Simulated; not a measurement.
# Nb36B72, 108 atoms: tuning a run for speed

To be measured: the time of a single point at PBE on Nb36B72, and which launch flags, input keys and shares of the machine shorten it.

Program: an electronic-structure code (single point, PBE, plane waves PAW). Host: Arm Neoverse N1, 56 cores, 56 hardware threads, 90 GiB; it was booked for these runs alone, one at a time. Each run is timed once from launch to exit, start-up included.

**1. The system**

The cell holds 108 atoms in 1009 Å³, 4×3×3 copies of a database cell, with the atoms displaced at random so that no symmetry is left.

**2. Baseline**

The input, input.yaml:

```yaml
crystal:
  lattice:
    - [12.444376, 0.000000, 0.000000]
    - [-4.666641, 8.082858, 0.000000]
    - [0.000000, 0.000000, 10.035618]
  atoms:
    - { symbol: Nb, position: [0.001893, 0.005253, -0.003190] }
    - { symbol: B, position: [0.084583, 0.229122, 0.168103] }
    - { symbol: B, position: [0.169151, 0.109846, 0.169600] }
    - { symbol: Nb, position: [-0.007138, -0.000463, 0.328666] }
    - { symbol: B, position: [0.088179, 0.226680, 0.499827] }
    - { symbol: B, position: [0.166787, 0.114040, 0.504511] }
    - { symbol: Nb, position: [0.000888, 0.005699, 0.669010] }
    - { symbol: B, position: [0.086305, 0.221417, 0.838114] }
    - { symbol: B, position: [0.167129, 0.118114, 0.842331] }
    - { symbol: Nb, position: [-0.002751, 0.344010, 0.003173] }
    - { symbol: B, position: [0.082573, 0.564458, 0.165309] }
    - { symbol: B, position: [0.165106, 0.446610, 0.160785] }
    - { symbol: Nb, position: [-0.007530, 0.324807, 0.334467] }
    - { symbol: B, position: [0.082115, 0.552350, 0.500094] }
    - { symbol: B, position: [0.166387, 0.444273, 0.502710] }
    - { symbol: Nb, position: [-0.001738, 0.339246, 0.664357] }
    - { symbol: B, position: [0.080115, 0.555310, 0.836030] }
    - { symbol: B, position: [0.165347, 0.450261, 0.833083] }
    - { symbol: Nb, position: [-0.003460, 0.666219, -0.003044] }
    - { symbol: B, position: [0.086567, 0.890714, 0.161498] }
    - { symbol: B, position: [0.164296, 0.780083, 0.162798] }
    - { symbol: Nb, position: [-0.002399, 0.668753, 0.339213] }
    - { symbol: B, position: [0.083681, 0.881861, 0.502610] }
    - { symbol: B, position: [0.163875, 0.776491, 0.500899] }
    - { symbol: Nb, position: [0.000623, 0.668113, 0.665755] }
    - { symbol: B, position: [0.084931, 0.881875, 0.835633] }
    - { symbol: B, position: [0.163141, 0.776244, 0.835718] }
    - { symbol: Nb, position: [0.254305, 0.004703, -0.000616] }
    - { symbol: B, position: [0.333700, 0.221592, 0.161497] }
    - { symbol: B, position: [0.415132, 0.111064, 0.163204] }
    - { symbol: Nb, position: [0.251978, -0.003514, 0.336620] }
    - { symbol: B, position: [0.331605, 0.219260, 0.494326] }
    - { symbol: B, position: [0.414266, 0.111161, 0.496757] }
    - { symbol: Nb, position: [0.250922, 0.001284, 0.659919] }
    - { symbol: B, position: [0.335708, 0.220937, 0.828707] }
    - { symbol: B, position: [0.419839, 0.115762, 0.832266] }
    - { symbol: Nb, position: [0.255871, 0.341842, -0.001302] }
    - { symbol: B, position: [0.336153, 0.555092, 0.165235] }
    - { symbol: B, position: [0.413940, 0.444162, 0.168022] }
    - { symbol: Nb, position: [0.249984, 0.331923, 0.340275] }
    - { symbol: B, position: [0.327418, 0.549024, 0.495910] }
    - { symbol: B, position: [0.417676, 0.449271, 0.499483] }
    - { symbol: Nb, position: [0.250315, 0.336097, 0.662491] }
    - { symbol: B, position: [0.340704, 0.555954, 0.838764] }
    - { symbol: B, position: [0.415574, 0.441972, 0.832863] }
    - { symbol: Nb, position: [0.245115, 0.664372, 0.003588] }
    - { symbol: B, position: [0.336785, 0.895476, 0.165199] }
    - { symbol: B, position: [0.422351, 0.778956, 0.166352] }
    - { symbol: Nb, position: [0.244359, 0.666425, 0.330062] }
    - { symbol: B, position: [0.334989, 0.880310, 0.500557] }
    - { symbol: B, position: [0.424018, 0.768689, 0.500991] }
    - { symbol: Nb, position: [0.248520, 0.664185, 0.667954] }
    - { symbol: B, position: [0.336952, 0.891668, 0.831759] }
    - { symbol: B, position: [0.417064, 0.779896, 0.829863] }
    - { symbol: Nb, position: [0.505431, -0.002310, 0.005766] }
    - { symbol: B, position: [0.593235, 0.219312, 0.168019] }
    - { symbol: B, position: [0.665258, 0.114775, 0.163984] }
    - { symbol: Nb, position: [0.501183, -0.000219, 0.335893] }
    - { symbol: B, position: [0.589754, 0.223003, 0.498176] }
    - { symbol: B, position: [0.670120, 0.105242, 0.497845] }
    - { symbol: Nb, position: [0.498286, 0.002606, 0.663754] }
    - { symbol: B, position: [0.586240, 0.221189, 0.832629] }
    - { symbol: B, position: [0.667827, 0.109538, 0.825585] }
    - { symbol: Nb, position: [0.500374, 0.334097, 0.001419] }
    - { symbol: B, position: [0.580123, 0.559408, 0.159703] }
    - { symbol: B, position: [0.669970, 0.442772, 0.165927] }
    - { symbol: Nb, position: [0.497810, 0.336058, 0.330542] }
    - { symbol: B, position: [0.587026, 0.561128, 0.503107] }
    - { symbol: B, position: [0.670050, 0.442588, 0.501843] }
    - { symbol: Nb, position: [0.498351, 0.330573, 0.669197] }
    - { symbol: B, position: [0.587130, 0.561124, 0.833110] }
    - { symbol: B, position: [0.669504, 0.434321, 0.834390] }
    - { symbol: Nb, position: [0.502034, 0.665966, -0.001653] }
    - { symbol: B, position: [0.579929, 0.888059, 0.164913] }
    - { symbol: B, position: [0.671404, 0.778292, 0.163225] }
    - { symbol: Nb, position: [0.497397, 0.668739, 0.336326] }
    - { symbol: B, position: [0.583106, 0.892872, 0.490481] }
    - { symbol: B, position: [0.666074, 0.785765, 0.500841] }
    - { symbol: Nb, position: [0.501707, 0.661298, 0.667381] }
    - { symbol: B, position: [0.582665, 0.892005, 0.832183] }
    - { symbol: B, position: [0.665158, 0.779431, 0.827875] }
    - { symbol: Nb, position: [0.754483, 0.001105, 0.000199] }
    - { symbol: B, position: [0.833270, 0.221048, 0.173430] }
    - { symbol: B, position: [0.918621, 0.110530, 0.154422] }
    - { symbol: Nb, position: [0.748525, 0.001587, 0.337502] }
    - { symbol: B, position: [0.832295, 0.222442, 0.497844] }
    - { symbol: B, position: [0.921453, 0.110071, 0.501274] }
    - { symbol: Nb, position: [0.749992, -0.002661, 0.665694] }
    - { symbol: B, position: [0.830041, 0.220723, 0.834316] }
    - { symbol: B, position: [0.916032, 0.112182, 0.837243] }
    - { symbol: Nb, position: [0.751977, 0.332964, -0.000318] }
    - { symbol: B, position: [0.832965, 0.558639, 0.165655] }
    - { symbol: B, position: [0.911961, 0.441902, 0.166277] }
    - { symbol: Nb, position: [0.747205, 0.332051, 0.328757] }
    - { symbol: B, position: [0.837948, 0.556473, 0.500575] }
    - { symbol: B, position: [0.915830, 0.435722, 0.501356] }
    - { symbol: Nb, position: [0.748389, 0.336648, 0.669427] }
    - { symbol: B, position: [0.832599, 0.551348, 0.839733] }
    - { symbol: B, position: [0.916899, 0.443215, 0.833179] }
    - { symbol: Nb, position: [0.749088, 0.671717, -0.005295] }
    - { symbol: B, position: [0.832442, 0.894076, 0.171834] }
    - { symbol: B, position: [0.919965, 0.779897, 0.168250] }
    - { symbol: Nb, position: [0.748698, 0.663987, 0.335118] }
    - { symbol: B, position: [0.833274, 0.883461, 0.502833] }
    - { symbol: B, position: [0.918441, 0.781715, 0.494779] }
    - { symbol: Nb, position: [0.742335, 0.663145, 0.661019] }
    - { symbol: B, position: [0.831530, 0.894348, 0.838271] }
    - { symbol: B, position: [0.916627, 0.775130, 0.837163] }
kpoints:
  mp_grid: { grid: [2, 3, 2] }
hamiltonian:
  xc: pbe
  pseudopotentials: { paw: { folder: soft_1 } }
scf:
  occupations: { method: fermi_dirac, width: 0.1 }
output: { forces: true, stress: true }
```

The run is started by

```bash
$ taskset -c 8-63 dft run input.yaml --backend cpu --max-ram 64GiB --events-out ev --progress --plain --runs-dir out
```

Standard output (excerpt; [...] marks lines left out):

```text
[...]
Pseudopotentials: kind: paw
Pseudopotential: Nb, paw, valence charge 13, recommended cutoff 420 eV (normal), <dir>
Pseudopotential: B, paw, valence charge 3, recommended cutoff 420 eV (normal), <dir>
Functional definition: PBE
[...]
Crystal: 108 atoms, lattice volume = 1009.444 Å³
Basis set: ecut = 420 eV, 19771 PW (Γ), exchange–correlation on 180×128×144 points (8 copies of the dense FFT grid, shifted against one another)
Bands: 450, of which v1, the nominal top of the filled ones, is band 342 counted from 1 (341 counted from 0)
Symmetry: 1 space group operations
Space group: P1 (ITA 1), of the structure as read, at distance tolerance 1.0e-4 Å
k-points: 8 of 12 (time reversal used)
[...]
SCF iter   1: F=—  HF=-175278.722740 eV  |F-HF|=—  |Δ(HF+E_count)|=         —  Δρ=1.30e-1  dr2=3.38e2  ethr=3.10e-3  ⟨swp⟩=5.2  Hψ=14665  notcnv=0  defer=35
[...]
SCF iter   8: F=-175184.790103 eV  HF=-175184.790103 eV  |F-HF|=2.79e-7  |Δ(HF+E_count)|=   1.64e-6  Δρ=2.78e-6  dr2=3.17e-7  ethr=1.46e-10  ⟨swp⟩=4.0  Hψ=9443  notcnv=0
[...]
SCF converged after 8 iterations
Free energy (F): -175184.790103 eV
[...]
E sigma→0 (E₀):  -175184.037694 eV
Entropy (-TS):   -1.504818 eV (-13.933 meV/atom)
Fermi energy:    18.180050 eV
[...]
--- Forces (eV/Å), atoms counted from 1 ---
  atom   1  Nb     0.33232094    -0.46371036     0.49560984
  atom   2  B      0.35029429    -0.63583214    -0.27889081
  atom   3  B     -0.60969726     0.39843607    -0.20518314
  atom   4  Nb     1.22815871     0.20680776     0.36823554
  atom   5  B     -0.73508329    -0.65403814     0.11307318
  atom   6  B      0.23739447    -0.58728251    -0.41714278
  atom   7  Nb     0.23264315    -0.67140446     0.16381569
  atom   8  B     -1.12626160     0.86620602    -0.42881155
[...]
--- Stress (GPa, compression-positive) ---
        0.337169       0.409357       0.164745
        0.409357      -0.439163      -0.046804
        0.164745      -0.046804      -0.131414
  P = ⅓ Tr σ = -0.0778 GPa (-0.778 kbar)
```

Wall time 30 s, CPU time 25 min, peak memory 13 GiB, 8 SCF iterations in all (56 threads).

Size of the job: 8 k-points, 19771 plane waves, 450 bands, 684 valence electrons, 1 symmetry operation.

Where the time went (the program's own counters):

```tsv
phase	seconds	share of the wall time
diag	25	83 %
stress	1.9	6 %
density	1.2	4 %
complement_search	0.68	2 %
mixing	0.36	1 %
```

**3. On 42 threads**

input.yaml is that of step 2.

The run is started by

```bash
$ taskset -c 8-63 dft run input.yaml --threads 42 --backend cpu --max-ram 64GiB --events-out ev --progress --plain --runs-dir out
```

Standard output (excerpt; [...] marks lines left out):

```text
[...]
[... 4 set-up lines as earlier in the session ...]
[...]
Crystal: 108 atoms, lattice volume = 1009.444 Å³
Basis set: ecut = 420 eV, 19771 PW (Γ), exchange–correlation on 180×128×144 points (8 copies of the dense FFT grid, shifted against one another)
Bands: 450, of which v1, the nominal top of the filled ones, is band 342 counted from 1 (341 counted from 0)
[... 2 set-up lines as earlier in the session ...]
k-points: 8 of 12 (time reversal used)
[...]
SCF iter   1: F=—  HF=-175278.722740 eV  |F-HF|=—  |Δ(HF+E_count)|=         —  Δρ=1.30e-1  dr2=3.38e2  ethr=3.10e-3  ⟨swp⟩=5.2  Hψ=14665  notcnv=0  defer=35
[...]
SCF iter   8: F=-175184.790103 eV  HF=-175184.790103 eV  |F-HF|=2.79e-7  |Δ(HF+E_count)|=   1.64e-6  Δρ=2.78e-6  dr2=3.17e-7  ethr=1.46e-10  ⟨swp⟩=4.0  Hψ=9443  notcnv=0
[...]
SCF converged after 8 iterations
Free energy (F): -175184.790103 eV
[...]
E sigma→0 (E₀):  -175184.037694 eV
Entropy (-TS):   -1.504818 eV (-13.933 meV/atom)
Fermi energy:    18.180050 eV
[...]
--- Forces (eV/Å), atoms counted from 1 ---
  atom   1  Nb     0.33232092    -0.46371041     0.49560988
  atom   2  B      0.35029441    -0.63583215    -0.27889078
  atom   3  B     -0.60969723     0.39843609    -0.20518319
  atom   4  Nb     1.22815879     0.20680784     0.36823557
  atom   5  B     -0.73508326    -0.65403817     0.11307308
  atom   6  B      0.23739456    -0.58728247    -0.41714272
  atom   7  Nb     0.23264337    -0.67140457     0.16381567
  atom   8  B     -1.12626165     0.86620601    -0.42881157
[...]
--- Stress (GPa, compression-positive) ---
        0.337170       0.409357       0.164745
        0.409357      -0.439163      -0.046805
        0.164745      -0.046805      -0.131413
  P = ⅓ Tr σ = -0.0778 GPa (-0.778 kbar)
```

Wall time 36 s, CPU time 23 min, peak memory 13 GiB, 8 SCF iterations in all (42 threads).

**4. On 28 threads**

input.yaml is that of step 3.

The run is started by

```bash
$ taskset -c 8-63 dft run input.yaml --threads 28 --backend cpu --max-ram 64GiB --events-out ev --progress --plain --runs-dir out
```

Standard output (excerpt; [...] marks lines left out):

```text
[...]
[... 4 set-up lines as earlier in the session ...]
[...]
Crystal: 108 atoms, lattice volume = 1009.444 Å³
Basis set: ecut = 420 eV, 19771 PW (Γ), exchange–correlation on 180×128×144 points (8 copies of the dense FFT grid, shifted against one another)
Bands: 450, of which v1, the nominal top of the filled ones, is band 342 counted from 1 (341 counted from 0)
[... 2 set-up lines as earlier in the session ...]
k-points: 8 of 12 (time reversal used)
[...]
  atom  12  B      0.19877046     0.11760764     0.69756663
  atom  13  Nb     0.81215124     1.02453671    -0.23792752
  atom  14  B     -0.11146170     0.11068654    -0.13875022
  atom  15  B     -0.35423881     0.09952984    -0.43198211
  atom  16  Nb     0.72355037    -0.89413796     0.53900724
  atom  17  B      0.44941777     0.19541881    -0.30371904
  atom  18  B      0.73167100    -0.66552160     0.13863118
  atom  19  Nb     0.33729797     0.18934136     0.50333824
[...]
--- Stress (GPa, compression-positive) ---
        0.337169       0.409357       0.164745
        0.409357      -0.439163      -0.046804
        0.164745      -0.046804      -0.131414
  P = ⅓ Tr σ = -0.0778 GPa (-0.778 kbar)
```

Wall time 51 s, CPU time 22 min, peak memory 13 GiB, 8 SCF iterations in all (28 threads).

**5. On 16 threads**

input.yaml is that of step 4.

The run is started by

```bash
$ taskset -c 8-63 dft run input.yaml --threads 16 --backend cpu --max-ram 64GiB --events-out ev --progress --plain --runs-dir out
```

Standard output (excerpt; [...] marks lines left out):

```text
pinning: not binding workers (pin `auto` leaves the workers unbound: those that work in every phase are 16 at the most and take half of the cores in the planning thread's mask or fewer, and bound, runs started alike would share the same CPUs; alone on the mach
[...]
[... 4 set-up lines as earlier in the session ...]
[...]
Crystal: 108 atoms, lattice volume = 1009.444 Å³
Basis set: ecut = 420 eV, 19771 PW (Γ), exchange–correlation on 180×128×144 points (8 copies of the dense FFT grid, shifted against one another)
Bands: 450, of which v1, the nominal top of the filled ones, is band 342 counted from 1 (341 counted from 0)
[... 2 set-up lines as earlier in the session ...]
k-points: 8 of 12 (time reversal used)
[...]
  atom  12  B      0.19877049     0.11760771     0.69756665
  atom  13  Nb     0.81215138     1.02453676    -0.23792786
  atom  14  B     -0.11146181     0.11068660    -0.13875026
  atom  15  B     -0.35423870     0.09952969    -0.43198222
  atom  16  Nb     0.72355037    -0.89413807     0.53900745
  atom  17  B      0.44941770     0.19541878    -0.30371895
  atom  18  B      0.73167105    -0.66552160     0.13863128
  atom  19  Nb     0.33729798     0.18934164     0.50333833
[...]
--- Stress (GPa, compression-positive) ---
        0.337169       0.409357       0.164745
        0.409357      -0.439163      -0.046804
        0.164745      -0.046804      -0.131414
  P = ⅓ Tr σ = -0.0778 GPa (-0.778 kbar)
```

Wall time 83 s, CPU time 22 min, peak memory 13 GiB, 8 SCF iterations in all (16 threads).

**6. On 4 threads**

input.yaml is that of step 5.

The run is started by

```bash
$ taskset -c 8-63 dft run input.yaml --threads 4 --backend cpu --max-ram 64GiB --events-out ev --progress --plain --runs-dir out
```

Standard output (excerpt; [...] marks lines left out):

```text
pinning: not binding workers (pin `auto` leaves the workers unbound: those that work in every phase are 16 at the most and take half of the cores in the planning thread's mask or fewer, and bound, runs started alike would share the same CPUs; alone on the mach
[...]
[... 4 set-up lines as earlier in the session ...]
[...]
Crystal: 108 atoms, lattice volume = 1009.444 Å³
Basis set: ecut = 420 eV, 19771 PW (Γ), exchange–correlation on 180×128×144 points (8 copies of the dense FFT grid, shifted against one another)
Bands: 450, of which v1, the nominal top of the filled ones, is band 342 counted from 1 (341 counted from 0)
[... 2 set-up lines as earlier in the session ...]
k-points: 8 of 12 (time reversal used)
[...]
  atom  12  B      0.19877044     0.11760766     0.69756656
  atom  13  Nb     0.81215124     1.02453665    -0.23792762
  atom  14  B     -0.11146176     0.11068664    -0.13875023
  atom  15  B     -0.35423872     0.09952977    -0.43198215
  atom  16  Nb     0.72355039    -0.89413812     0.53900741
  atom  17  B      0.44941770     0.19541877    -0.30371898
  atom  18  B      0.73167106    -0.66552158     0.13863121
  atom  19  Nb     0.33729797     0.18934143     0.50333835
[...]
--- Stress (GPa, compression-positive) ---
        0.337170       0.409357       0.164745
        0.409357      -0.439163      -0.046805
        0.164745      -0.046805      -0.131413
  P = ⅓ Tr σ = -0.0778 GPa (-0.778 kbar)
```

Wall time 5.2 min, CPU time 21 min, peak memory 8.2 GiB, 8 SCF iterations in all (4 threads).

**7. Change: --precision f64**

input.yaml is that of step 6.

The run is started by

```bash
$ taskset -c 8-63 dft run input.yaml --precision f64 --backend cpu --max-ram 64GiB --events-out ev --progress --plain --runs-dir out
```

Standard output (excerpt; [...] marks lines left out):

```text
[...]
[... 4 set-up lines as earlier in the session ...]
[...]
Crystal: 108 atoms, lattice volume = 1009.444 Å³
Basis set: ecut = 420 eV, 19771 PW (Γ), exchange–correlation on 180×128×144 points (8 copies of the dense FFT grid, shifted against one another)
Bands: 450, of which v1, the nominal top of the filled ones, is band 342 counted from 1 (341 counted from 0)
[... 2 set-up lines as earlier in the session ...]
k-points: 8 of 12 (time reversal used)
[...]
  atom  12  B      0.19877064     0.11760766     0.69756666
  atom  13  Nb     0.81215132     1.02453674    -0.23792769
  atom  14  B     -0.11146161     0.11068665    -0.13875023
  atom  15  B     -0.35423853     0.09952987    -0.43198209
  atom  16  Nb     0.72355049    -0.89413811     0.53900733
  atom  17  B      0.44941787     0.19541892    -0.30371899
  atom  18  B      0.73167117    -0.66552154     0.13863113
  atom  19  Nb     0.33729778     0.18934147     0.50333838
[...]
--- Stress (GPa, compression-positive) ---
        0.337170       0.409357       0.164745
        0.409357      -0.439163      -0.046804
        0.164745      -0.046804      -0.131412
  P = ⅓ Tr σ = -0.0778 GPa (-0.778 kbar)
```

Wall time 67 s, CPU time 55 min, peak memory 10 GiB, 8 SCF iterations in all (56 threads).

**8. Change: --kpoint-batch 8**

input.yaml is that of step 7.

The run is started by

```bash
$ taskset -c 8-63 dft run input.yaml --kpoint-batch 8 --backend cpu --max-ram 64GiB --events-out ev --progress --plain --runs-dir out
```

Standard output (excerpt; [...] marks lines left out):

```text
[...]
[... 4 set-up lines as earlier in the session ...]
[...]
Crystal: 108 atoms, lattice volume = 1009.444 Å³
Basis set: ecut = 420 eV, 19771 PW (Γ), exchange–correlation on 180×128×144 points (8 copies of the dense FFT grid, shifted against one another)
Bands: 450, of which v1, the nominal top of the filled ones, is band 342 counted from 1 (341 counted from 0)
[... 2 set-up lines as earlier in the session ...]
k-points: 8 of 12 (time reversal used)
[...]
  atom  12  B      0.19877005     0.11760741     0.69756986
  atom  13  Nb     0.81215027     1.02453688    -0.23792476
  atom  14  B     -0.11146185     0.11068625    -0.13875008
  atom  15  B     -0.35423760     0.09953092    -0.43198288
  atom  16  Nb     0.72354786    -0.89413803     0.53900493
  atom  17  B      0.44941454     0.19541670    -0.30372060
  atom  18  B      0.73166886    -0.66552129     0.13863011
  atom  19  Nb     0.33729686     0.18934250     0.50333764
[...]
--- Stress (GPa, compression-positive) ---
        0.337082       0.409359       0.164745
        0.409359      -0.439244      -0.046805
        0.164745      -0.046805      -0.131392
  P = ⅓ Tr σ = -0.0779 GPa (-0.779 kbar)
```

Wall time 44 s, CPU time 35 min, peak memory 21 GiB, 8 SCF iterations in all (56 threads).

**9. Change: preconditioner ldos**

input.yaml: that of step 8 with these lines changed.

```diff
@@ -121,2 +121,3 @@
   occupations: { method: fermi_dirac, width: 0.1 }
+  mixing: { preconditioner: ldos }
 output: { forces: true, stress: true }
```

The run is started by

```bash
$ taskset -c 8-63 dft run input.yaml --backend cpu --max-ram 64GiB --events-out ev --progress --plain --runs-dir out
```

Standard output (excerpt; [...] marks lines left out):

```text
[...]
[... 4 set-up lines as earlier in the session ...]
[...]
Crystal: 108 atoms, lattice volume = 1009.444 Å³
Basis set: ecut = 420 eV, 19771 PW (Γ), exchange–correlation on 180×128×144 points (8 copies of the dense FFT grid, shifted against one another)
Bands: 450, of which v1, the nominal top of the filled ones, is band 342 counted from 1 (341 counted from 0)
[... 2 set-up lines as earlier in the session ...]
k-points: 8 of 12 (time reversal used)
[...]
  atom  12  B      0.19877788     0.11760841     0.69757691
  atom  13  Nb     0.81225413     1.02457965    -0.23803654
  atom  14  B     -0.11148485     0.11069713    -0.13875669
  atom  15  B     -0.35422624     0.09951006    -0.43198134
  atom  16  Nb     0.72366545    -0.89414091     0.53910805
  atom  17  B      0.44944759     0.19541827    -0.30370235
  atom  18  B      0.73167344    -0.66551502     0.13862121
  atom  19  Nb     0.33738043     0.18939575     0.50335176
[...]
--- Stress (GPa, compression-positive) ---
        0.337134       0.409368       0.164742
        0.409368      -0.439196      -0.046809
        0.164742      -0.046809      -0.131285
  P = ⅓ Tr σ = -0.0778 GPa (-0.778 kbar)
```

Wall time 34 s, CPU time 28 min, peak memory 13 GiB, 9 SCF iterations in all (56 threads).

(Continued in part 2 of 2.)
